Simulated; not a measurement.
# InP (wurtzite type): the cost of one run

Method: DFT PBE, with the methods named in each step.

1 further run of the same task is left out (for a known fault of the program).

## (1) The structure to begin with

It takes space group P6_3mc (No. 186, hexagonal). Conventional cell: a = 4.203 Å, b = 4.203 Å, c = 6.850 Å, α = 90.00°, β = 90.00°, γ = 120.00°. Around In (site symmetry 3m) lie 4 P at 2.57 to 2.58 Å. Around P (site symmetry 3m) lie 4 In at 2.57 to 2.58 Å.

Coordinates:

```
CELL_PARAMETERS angstrom
4.20267 0.00000 0.00000
-2.10134 3.63962 0.00000
0.00000 0.00000 6.85035
ATOMIC_POSITIONS crystal
In 0.33333 0.66667 0.00000
In 0.66667 0.33333 0.50000
P 0.33333 0.66667 0.37600
P 0.66667 0.33333 0.87600
```

Whether this phase is the stable one at these pressures isn't tested.

Atoms are numbered in the order of the input: In1, In2, P3, P4.

## (2) Cell relaxed at zero pressure, PAW

Input file input.yaml:

```yaml
crystal:
  lattice:
    - [4.2026700684, 0.0, 0.0]
    - [-2.1013350342, 3.6396190429, 0.0]
    - [0.0, 0.0, 6.8503522114]
  atoms:
    - { symbol: In, position: [0.3333333333, 0.6666666667, 0.0] }
    - { symbol: In, position: [0.6666666667, 0.3333333333, 0.5] }
    - { symbol: P, position: [0.3333333333, 0.6666666667, 0.376] }
    - { symbol: P, position: [0.6666666667, 0.3333333333, 0.876] }
kpoints:
  mp_grid: { grid: [9, 9, 5] }
scf:
  occupations: { method: fermi_dirac, width: 0.08 }
hamiltonian:
  xc: pbe
  pseudopotentials: { kind: paw }
output:
  forces: true
  stress: true
relax:
  f_tol: 0.005
  max_steps: 40
  cell: {}
```

Started as:

```
$ dft run input.yaml --threads 1 --pin off --max-ram 3072MiB --backend cpu --events-out ev --progress --plain --runs-dir out
```

**Question.** How long does this run take on 1 thread of Intel Xeon Platinum 8488C (Sapphire Rapids), shared host, and how much memory does it need?

About 26 s, with a peak of 0.44 GiB.
